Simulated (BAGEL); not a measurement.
# C2H4SSi (SMILES SC1=C[SiH2]1): HF/STO-3G (density fitting with qzvpp-jkfit)

What is the vertical ionisation energy of C2H4SSi at HF/STO-3G (density fitting with qzvpp-jkfit)? 

Program for the calculation: BAGEL 1.2.2.

### Step 1. The molecule

C2H4SSi has 8 atoms, charge 0, and is taken as a singlet. As SMILES, `SC1=C[SiH2]1`. The shape is that of a PBE0-D4/def2-TZVP optimisation. This is one conformer, not always the lowest.

Bond lengths: S1–C2 1.718 Å, C2–C3 1.338 Å, C2–Si4 1.814 Å, C3–Si4 1.798 Å, S1–H5 1.342 Å, C3–H6 1.081 Å, Si4–H7 1.483 Å, Si4–H8 1.483 Å. Some angles: S1–C2–C3 135.6°, S1–C2–Si4 156.7°, C3–C2–Si4 67.6°, C2–C3–Si4 68.9°, C2–Si4–C3 43.5°, C2–S1–H5 97.3°, C2–C3–H6 136.2°, Si4–C3–H6 154.9°, C2–Si4–H7 120.9°, C2–Si4–H8 120.9°.

### Step 2. The energy at HF/STO-3G (density fitting with qzvpp-jkfit)

Contents of hf.json:

```json
{ "bagel" : [

{
  "title" : "molecule",
  "basis" : "sto-3g",
  "df_basis" : "qzvpp-jkfit",
  "angstrom" : true,
  "geometry" : [
    { "atom" : "S", "xyz" : [   -0.593900,    2.188800,    0.194600 ] },
    { "atom" : "C", "xyz" : [   -0.070400,    0.552600,    0.194400 ] },
    { "atom" : "C", "xyz" : [    0.593100,   -0.239600,    1.044100 ] },
    { "atom" : "Si", "xyz" : [    0.152600,   -1.126000,   -0.456500 ] },
    { "atom" : "H", "xyz" : [   -1.174900,    2.181300,   -1.014900 ] },
    { "atom" : "H", "xyz" : [    1.033500,   -0.135100,    2.026300 ] },
    { "atom" : "H", "xyz" : [    1.135300,   -1.400600,   -1.532900 ] },
    { "atom" : "H", "xyz" : [   -0.983100,   -2.078400,   -0.510800 ] }
  ]
},
{
  "title" : "hf"
},
{
  "title" : "print",
  "file" : "orbitals.molden",
  "orbitals" : true
}

]}
```

Started as:

```bash
$ BAGEL_NUM_THREADS=1 BAGEL hf.json > hf.out
```

The program printed:

```text
* using 1 threads per process

  ===============================================================
  ===============================================================

  *** Geometry ***

  { "atom" : "S", "xyz" : [     -1.122308,      4.136233,      0.367741 ] },
  { "atom" : "C", "xyz" : [     -0.133037,      1.044263,      0.367363 ] },
  { "atom" : "C", "xyz" : [      1.120797,     -0.452778,      1.973063 ] },
  { "atom" : "Si", "xyz" : [      0.288372,     -2.127832,     -0.862660 ] },
  { "atom" : "H", "xyz" : [     -2.220239,      4.122060,     -1.917883 ] },
  { "atom" : "H", "xyz" : [      1.953032,     -0.255302,      3.829152 ] },
  { "atom" : "H", "xyz" : [      2.145406,     -2.646750,     -2.896761 ] },
  { "atom" : "H", "xyz" : [     -1.857790,     -3.927607,     -0.965272 ] },

  Number of auxiliary basis functions:      478

  Since a DF basis is specified, we compute 2- and 3-index integrals:
    o Being stored without compression. Storage requirement is 0.004 GB

  Number of basis functions:       32
  Number of electrons      :       46

    * METHOD: MOLECULE                             0.15

  *** RHF ***

  === Nuclear Repulsion ===
   184.5020041875

      * DIIS with orbital gradients will be used.

  === RHF iteration (sto-3g) ===
      0       -755.76239878          0.00870478           0.02
      1       -755.79790038          0.00359681           0.02
      2       -755.80185395          0.00132329           0.02
      3       -755.80261050          0.00029091           0.02
      4       -755.80266151          0.00006249           0.02
      5       -755.80266473          0.00001925           0.02
      6       -755.80266508          0.00000696           0.02
      7       -755.80266513          0.00000311           0.02
      8       -755.80266514          0.00000069           0.02
      9       -755.80266514          0.00000026           0.02
     10       -755.80266514          0.00000010           0.02
     11       -755.80266514          0.00000001           0.02
     12       -755.80266514          0.00000000           0.02
    * SCF iteration converged.

    * Permanent dipole moment:
           (    0.120313,     0.299447,     0.447855) a.u.

    * METHOD: HF                                   0.30

    * METHOD: PRINT                                0.00

  ===============================================================
```

Wall time 0.59 s (1 thread of Arm Neoverse V2, shared host).

### Step 3. The doublet cation, same level

Contents of hf.json:

```json
{ "bagel": [

{
  "title": "molecule",
  "basis": "sto-3g",
  "df_basis": "qzvpp-jkfit",
  "angstrom": true,
  "geometry": [
    { "atom": "S", "xyz": [      -0.593900,       2.188800,       0.194600 ] },
    { "atom": "C", "xyz": [      -0.070400,       0.552600,       0.194400 ] },
    { "atom": "C", "xyz": [       0.593100,      -0.239600,       1.044100 ] },
    { "atom": "Si", "xyz": [       0.152600,      -1.126000,      -0.456500 ] },
    { "atom": "H", "xyz": [      -1.174900,       2.181300,      -1.014900 ] },
    { "atom": "H", "xyz": [       1.033500,      -0.135100,       2.026300 ] },
    { "atom": "H", "xyz": [       1.135300,      -1.400600,      -1.532900 ] },
    { "atom": "H", "xyz": [      -0.983100,      -2.078400,      -0.510800 ] }
  ]
},

{ "title": "uhf", "charge": 1, "nopen": 1 },

{ "title": "print", "file": "orbitals.molden", "orbitals": true }

]}
```

Started as:

```bash
$ BAGEL_NUM_THREADS=1 BAGEL hf.json > hf.out
```

The program printed:

```text
* using 1 threads per process

  ===============================================================
  ===============================================================

  *** Geometry ***

  { "atom" : "S", "xyz" : [     -1.122308,      4.136233,      0.367741 ] },
  { "atom" : "C", "xyz" : [     -0.133037,      1.044263,      0.367363 ] },
  { "atom" : "C", "xyz" : [      1.120797,     -0.452778,      1.973063 ] },
  { "atom" : "Si", "xyz" : [      0.288372,     -2.127832,     -0.862660 ] },
  { "atom" : "H", "xyz" : [     -2.220239,      4.122060,     -1.917883 ] },
  { "atom" : "H", "xyz" : [      1.953032,     -0.255302,      3.829152 ] },
  { "atom" : "H", "xyz" : [      2.145406,     -2.646750,     -2.896761 ] },
  { "atom" : "H", "xyz" : [     -1.857790,     -3.927607,     -0.965272 ] },

  Number of auxiliary basis functions:      478

  Since a DF basis is specified, we compute 2- and 3-index integrals:
    o Being stored without compression. Storage requirement is 0.004 GB

  Number of basis functions:       32
  Number of electrons      :       46

    * METHOD: MOLECULE                             0.14

  *** Open-shell HF ***

  === Nuclear Repulsion ===
   184.5020041875

      * DIIS with orbital gradients will be used.

  === UHF iteration (sto-3g) ===
      0       -755.55854214          0.01843467           0.04
      1       -755.60068568          0.00775086           0.04
      2       -755.60791598          0.00376589           0.04
      3       -755.61030952          0.00109700           0.03
      4       -755.61199091          0.00095667           0.04
      5       -755.61243888          0.00091497           0.04
      6       -755.61553575          0.00041759           0.04
      7       -755.61567029          0.00016060           0.04
      8       -755.61576537          0.00013762           0.04
      9       -755.61577039          0.00009423           0.04
     10       -755.61577746          0.00005367           0.04
     11       -755.61578336          0.00001824           0.04
     12       -755.61578374          0.00000639           0.03
     13       -755.61578378          0.00000123           0.04
     14       -755.61578379          0.00000074           0.03
     15       -755.61578379          0.00000026           0.04
     16       -755.61578380          0.00000008           0.04
     17       -755.61578380          0.00000004           0.04
     18       -755.61578380          0.00000002           0.04
     19       -755.61578380          0.00000001           0.04
     20       -755.61578380          0.00000000           0.04
    * SCF iteration converged.

    * S^2 (UHF) is 0.9301

    * Permanent dipole moment:
           (    0.429065,    -0.676781,     0.440387) a.u.

    * METHOD: UHF                                  0.83

    * METHOD: PRINT                                0.00

  ===============================================================
```

Run time: 1.1 s. Hardware: 1 thread of Arm Neoverse V2, shared host.

### Step 4. Summary of results

Level: HF/STO-3G (density fitting with qzvpp-jkfit).

| quantity | value |
| --- | --- |
| singlet C2H4SSi: total energy | -755.80267 Eh |
| singlet C2H4SSi: dipole moment | 1.40 D |
| singlet C2H4SSi: HOMO energy | -6.20 eV |
| singlet C2H4SSi: LUMO energy | 9.52 eV |
| singlet C2H4SSi: HOMO–LUMO gap | 15.71 eV |
| doublet cation: total energy | -755.61578 Eh |
| doublet cation: ⟨S²⟩ | 0.930 |
| vertical ionisation energy (to the doublet cation) | 5.085 eV |

In words: The vertical ionisation energy comes to 5.09 eV (491 kJ/mol). −ε(HOMO) before ionisation, 6.20 eV, is 1.11 eV above this ionisation energy. In a minimal basis such a difference can be off by several eV, whatever the method. ⟨S²⟩ (doublet cation) is 0.93 where a pure doublet has 0.75: the reference is spin-contaminated.
